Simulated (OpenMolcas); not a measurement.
# N, step by step

Wanted: a series of 9 runs (ROHF/def2-TZVP, CASSCF(5,4)/def2-TZVP, CASPT2(5,4)/def2-TZVP, CASPT2[IPEA 0](5,4)/def2-TZVP, SC-NEVPT2(5,4)/def2-TZVP, PC-NEVPT2(5,4)/def2-TZVP, MC-PDFT[tPBE](5,4)/def2-TZVP, MC-PDFT[ftPBE](5,4)/def2-TZVP, and more) of N. 

Program for the calculation: OpenMolcas 26.06.

### Step 1. The energy at ROHF/def2-TZVP (run 1)

File coord.xyz:

```xyz
1

N      0.000000     0.000000     0.000000
```

File step1.inp:

```
* N Hartree-Fock
&GATEWAY
BasLib
$CurrDir
Coord
coord.xyz
Basis
def2-TZVP
Group
NoSym
&SEWARD
&SCF
UHF
Spin
4
PrOrbitals
1 2
&RASSCF
FileOrb
$Project.UnaOrb
Spin
4
Nactel
3 0 0
Inactive
2
Ras2
3
OutOrbitals
Canonical
OrbListing
Nothing
```

The basis set def2-TZVP is read from a file made from the Basis Set Exchange's data (not shown).

Command:

```sh
$ export MOLCAS_MEM=1860
$ pymolcas step1.inp > step1.log
```

Standard output:

```text
--- Start Module: gateway ---
[...]
--- Stop Module: gateway /rc=_RC_ALL_IS_WELL_ ---
[...]
      Basis functions           31
[...]
--- Start Module: scf ---
[...]
       Convergence after  10 Iterations
[...]
::    Total SCF energy                                -54.4027468846
[...]
      Total spin, S                                     1.5019324654
[...]
--- Stop Module: scf /rc=_RC_ALL_IS_WELL_ ---
--- Start Module: rasscf ---
[...]
      Number of active orbitals                  3
[...]
      Spin quantum number                      1.5
[...]
      Active orbitals                            3
[...]
      Number of CSFs                             1
[...]
      Number of root(s) required                 1
[...]
      Convergence after  7 iterations
[...]
      printout of CI-coefficients larger than  0.05 for root  1
      energy=     -54.399175
      conf/sym  111     Coeff  Weight
             1  uuu   1.00000 1.00000
      Natural orbitals and occupation numbers for root  1
      sym 1:   1.000000   1.000000   1.000000
      ************************************************************************************************************************
      *                                                    Final results                                                     *
[...]
::    RASSCF root number  1 Total energy:    -54.39917537
[...]
      Total electronic charge=    7.000000
      Total            charge=   -0.000000
[...]
      Dipole Moment (debye):
      Origin of the operator (angstrom)=    0.0000    0.0000    0.0000
                   X= -1.3398E-16               Y=  3.3928E-16               Z=  1.8251E-16           Total=  4.0789E-16
      Quadrupole Moment (debye*angstrom):
[...]
--- Stop Module: rasscf /rc=_RC_ALL_IS_WELL_ ---
[...]
```

It took 3.3 s on 1 thread of Intel Xeon Platinum 8259CL at 2.50GHz (Skylake/Cascade Lake), shared host; peak memory 0.37 GiB.

### Step 2. The N atom: the energy at CASSCF(5,4)/def2-TZVP (run 2)

coord.xyz is that of step 1.

File step2.inp:

```
* N CASSCF

&GATEWAY
  BasLib
  $CurrDir
  Coord
  coord.xyz
  Basis
  def2-TZVP
  Group
  NoSym

&SEWARD

&RASSCF
  FileOrb
  $CurrDir/step1.RasOrb
  Spin
  4
  Nactel
  5 0 0
  Inactive
  1
  Ras2
  4
  OrbListing
  Nothing
  OrbAppear
  Compact
```

The basis set def2-TZVP is read from a file made from the Basis Set Exchange's data (not shown).

Run the same way, it converges to -54.39918 Eh (log not shown).

Runs 3 to 5 aren't shown in full; the table further down has their settings and results.

### Step 3. The N atom: the energy at PC-NEVPT2(5,4)/def2-TZVP (run 6)

coord.xyz is that of step 2.

File step6.input:

```
* N NEVPT2
>>> EXPORT MOLCAS_PRINT=2

&GATEWAY
  BasLib
  $CurrDir
  Coord
  coord.xyz
  Basis
  def2-TZVP
  Group
  NoSym

&SEWARD

&RASSCF
  FileOrb
  $CurrDir/step2.RasOrb
  Spin
  4
  Nactel
  5 0 0
  Inactive
  1
  Ras2
  4
  OrbListing
  Nothing
  OrbAppear
  Compact

&CASPT2
  PC-NEVPT2
  Frozen
  1
```

The basis set def2-TZVP is read from a file made from the Basis Set Exchange's data (not shown).

Run the same way, it converges to -54.49520 Eh (log not shown).

Runs 7 to 8 aren't shown in full; the table further down has their settings and results.

### Step 4. The N atom: the energy at MRCI(5,4)/def2-TZVP (run 9)

coord.xyz is that of step 3.

File step9.inp:

```
>>> EXPORT MOLCAS_PRINT=2

&GATEWAY
 BasLib=$CurrDir
 Coord=coord.xyz
 Basis=def2-TZVP
 Group=NoSym

&SEWARD

&RASSCF
 FileOrb=$CurrDir/step2.RasOrb
 Spin=4
 Nactel=5 0 0
 Inactive=1
 Ras2=4
 OrbListing=Nothing
 OrbAppear=Compact

&MOTRA
 LumOrb
 Frozen=1

&GUGA
 Electrons=5
 Spin=4
 Inactive=0
 Active=4
 CIAll=1

&MRCI
 SDCI
```

The basis set def2-TZVP is read from a file made from the Basis Set Exchange's data (not shown).

Run the same way, it converges to -54.51341 Eh (log not shown).

### Step 5. All runs side by side

```
run                          level   active rule  inactive  energy (Eh)  dipole moment (D) of the reference  wall time
  1                 ROHF/def2-TZVP             –         –   -54.399175                                0.00      3.3 s
  2          CASSCF(5,4)/def2-TZVP  full valence         1   -54.399175                                0.00      2.3 s
  3          CASPT2(5,4)/def2-TZVP  full valence         1   -54.501604                                0.00      2.9 s
  4  CASPT2[IPEA 0](5,4)/def2-TZVP  full valence         1   -54.509580                                0.00      2.4 s
  5       SC-NEVPT2(5,4)/def2-TZVP  full valence         1   -54.495074                                0.00      2.5 s
  6       PC-NEVPT2(5,4)/def2-TZVP  full valence         1   -54.495198                                0.00      2.4 s
  7   MC-PDFT[tPBE](5,4)/def2-TZVP  full valence         1   -54.527981                                0.00      2.5 s
  8  MC-PDFT[ftPBE](5,4)/def2-TZVP  full valence         1   -54.540283                                0.00      2.6 s
  9            MRCI(5,4)/def2-TZVP  full valence         1   -54.513410                                0.00      2.6 s
```

### Step 6. Summary of results

| quantity | value |
| --- | --- |
| N atom, run 9: total energy | -54.51341 Eh |
| N atom, run 9: dipole moment (CASSCF density) | 0.00 D |

In words: Below the ROHF energy at the same shape and in the same basis (def2-TZVP): CASSCF(5,4) +0.0 mEh; CASPT2(5,4) -102.4 mEh; CASPT2[IPEA 0](5,4) -110.4 mEh; SC-NEVPT2(5,4) -95.9 mEh; PC-NEVPT2(5,4) -96.0 mEh; MRCI(5,4) -114.2 mEh. Active-space methods hold only the correlation inside their space unless a perturbation or CI step follows. All runs together took 23 s, the longest 3.3 s.
